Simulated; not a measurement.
What does this script print? It uses an electronic-structure code, Python API.

`c2hfte.py`:
```python
"""Vibrations of C2HFTe."""

import dft
from ase import Atoms
from ase.thermochemistry import IdealGasThermo
import numpy as np


def main() -> None:
    molecule = (
        dft.Crystal.molecule()
        .atom("F", (1.8964, -1.3478, 1.3843))
        .atom("C", (0.8245, -0.8058, 0.6749))
        .atom("C", (-0.127, -0.3492, 0.0317))
        .atom("Te", (-1.62, 0.4452, -1.0514))
        .atom("H", (-0.9241, 1.984, -1.081))
    )

    base = molecule.calculation()
    base = base.basis(gaussian="def2-SVP").functional("pbe0", dispersion="d4")
    base = base.accuracy("medium")
    symbols = [site.symbol for site in molecule.cartesian_sites]
    start = np.array([site.position_ang for site in molecule.cartesian_sites], dtype=float)
    data = base.relax(force_tolerance=0.003).run(threads=1, backend="cpu").report
    end = np.array(data["positions_ang"])

    print("final positions (A) and the move of each atom")
    for symbol, xyz, old in zip(symbols, end, start):
        print(f"{symbol:2s} {xyz[0]:10.5f} {xyz[1]:10.5f} {xyz[2]:10.5f}   {np.linalg.norm(xyz - old):7.4f}")

    # frequencies need a stationary point, so they are taken at the relaxed geometry
    minimum = dft.Crystal.molecule()
    for symbol, place in zip(symbols, end):
        minimum = minimum.atom(symbol, place.tolist())
    vibrating = (
        minimum.calculation()
        .basis(gaussian="def2-SVP")
        .functional("pbe0", dispersion="d4")
        .accuracy("medium")
        .phonons(temperatures=(100, 500, 100))
    )
    vib = vibrating.run(threads=1, backend="cpu").report["vibrations"]
    sums = vib["harmonic_sums"]
    modes = [m["omega_inv_cm"] for m in sums["modes_at_gamma"] if m["rigid_motion"] == "no"]
    print("frequencies (1/cm):", " ".join(f"{w:.0f}" for w in modes))
    print("imaginary modes:", sum(w < 0 for w in modes), " zero-point energy:", round(sums["zero_point_energy_ev"], 4), "eV")
    # rigid rotor and ideal gas, symmetry number taken as one
    gas = IdealGasThermo(vib_energies=[w / 8065.544 for w in modes if w > 0], geometry="linear" if len(modes) == 3 * len(symbols) - 5 else "nonlinear",
                         atoms=Atoms(symbols, positions=end), symmetrynumber=1, spin=0.0)
    print(f"H(298 K) - E = {gas.get_enthalpy(298.15, verbose=False):.4f} eV")
    print(f"S(298 K, 1 bar) = {96485.33 * gas.get_entropy(298.15, 1e5, verbose=False):.1f} J/(mol K) with symmetry number 1")


if __name__ == "__main__":
    main()
```

`python c2hfte.py` gives:
```text
final positions (A) and the move of each atom
F     1.79552   -1.35417    1.35072    0.1065
C     0.85472   -0.82024    0.68234    0.0343
C    -0.03477   -0.30030    0.04629    0.1054
Te   -1.60307    0.43171   -1.02401    0.0349
H    -0.96260    1.96940   -1.09684    0.0441
frequencies (1/cm): 145 174 379 384 455 724 1205 2135 2397
imaginary modes: 0  zero-point energy: 0.4959 eV
H(298 K) - E = 0.6610 eV
S(298 K, 1 bar) = 311.1 J/(mol K) with symmetry number 1
```

Caveats:
- The settings weren't tested for convergence.
- The frequencies are harmonic and unscaled, in a modest basis. The result belongs to the one conformer reached from this start, and soft torsions count as harmonic oscillators.
- def2 sets replace the cores of elements past krypton by effective core potentials.
- The entropy takes a symmetry number of 1; a symmetric molecule's is lower by R ln(sigma).
- Wall time of the script: 72 s on 1 thread of Arm Neoverse V2, with other jobs on the host, peak memory 0.27 GiB.

(A comment or docstring line of the script was reworded after the run, the code is as it ran; lines on the test bed's own set-up are left out of the output.)
